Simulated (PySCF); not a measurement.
**C2H4F2Si (SMILES C=C[SiH](F)F): CASSCF(2,2)/STO-3G (density fitting with cc-pvqz-jkfit)**

Wanted: a single-point energy of C2H4F2Si. 

Program for the calculation: PySCF 2.14.0.

1 further run of the same task is left out (for a faulty analytic Hessian).

### Step 1. The system as given

C2H4F2Si has 9 atoms, charge 0, and is taken as a singlet. As SMILES, `C=C[SiH](F)F`. Geometry: relaxed at PBE0-D4/def2-TZVP. This is one conformer, not always the lowest.

Bond lengths: C1–C2 1.331 Å, C2–Si3 1.838 Å, Si3–F4 1.590 Å, Si3–F5 1.589 Å, C1–H6 1.086 Å, C1–H7 1.086 Å, C2–H8 1.089 Å, Si3–H9 1.476 Å. Some angles: C1–C2–Si3 122.2°, C2–Si3–F4 108.6°, C2–Si3–F5 110.2°, F4–Si3–F5 107.5°, C1–C2–H8 118.7°, Si3–C2–H8 119.1°, C2–C1–H6 121.7°, C2–C1–H7 122.1°, C2–Si3–H9 115.1°, F4–Si3–H9 108.1°.

### Step 2. The energy at CASSCF(2,2)/STO-3G (density fitting with cc-pvqz-jkfit)

run.py reads:

```python
# C=C[SiH](F)F
import numpy
from pyscf import gto, scf, mp, mcscf

mol = gto.Mole()
mol.atom = '''
C
C 1 1.330984
Si 2 1.837559 1 122.22343
F 3 1.589544 2 108.64944 1 4.74807
F 3 1.589406 4 107.54294 2 -119.28613
H 1 1.085791 2 121.65494 3 -0.76024
H 1 1.086213 6 116.26082 2 179.74672
H 2 1.088699 1 118.68863 6 -179.97556
H 3 1.47603 5 107.00547 4 115.93984
'''
mol.charge = 0
mol.spin = 0
mol.basis = 'sto-3g'
mol.max_memory = 1860
mol.symmetry = True
mol.verbose = 3
mol.build()

mf = scf.RHF(mol)
mf = mf.density_fit(auxbasis='cc-pvqz-jkfit')
mf.init_guess = 'huckel'
mf.kernel()

pt = mp.MP2(scf.addons.convert_to_uhf(mf)).run()
noons, natorbs = mcscf.addons.make_natural_orbitals(pt)
print('natural occupations', numpy.round(noons[:40], 4))
cas = mcscf.CASSCF(mf, 2, 2)
cas.fix_spin_(ss=0.0)
cas.natorb = True
cas.kernel(natorbs)
e_final = cas.e_tot
print('E(%s) = %.9f' % ('CASSCF', e_final))
```

Run with:

```console
$ OMP_NUM_THREADS=1 python run.py
```

The program printed:

```text
converged SCF energy = -558.820334053878
E(DFUMP2) = -559.007261437018  E_corr = -0.186927383140104
E(SCS-DFUMP2) = -559.019449609437  E_corr = -0.199115555559462
natural occupations [2.     2.     2.     2.     2.     1.9999 1.9998 1.9998 1.9998 1.9996
 1.9996 1.9973 1.9973 1.9967 1.9966 1.9927 1.9908 1.9882 1.9879 1.986
 1.9848 1.9834 1.9797 1.9461 0.0548 0.022  0.0182 0.0158 0.015  0.0137
 0.0119 0.0116 0.011 ]
CASSCF energy = -558.863008033526
CASCI E = -558.863008033526  E(CI) = -1.21799463490856  S^2 = 0.0000000
E(CASSCF) = -558.863008034
```

It took 4.5 s on 1 thread of Intel Xeon at 2.50GHz (Skylake/Cascade Lake), shared host; peak memory 0.14 GiB.

### Step 3. Summary of results

Level: CASSCF(2,2)/STO-3G (density fitting with cc-pvqz-jkfit).

| quantity | value |
| --- | --- |
| total energy | -558.86301 Eh |
| dipole moment (Hartree–Fock density) | 1.38 D |
| HOMO energy (Hartree–Fock orbitals) | -9.03 eV |
| LUMO energy (Hartree–Fock orbitals) | 7.99 eV |
| HOMO–LUMO gap (Hartree–Fock orbitals) | 17.02 eV |
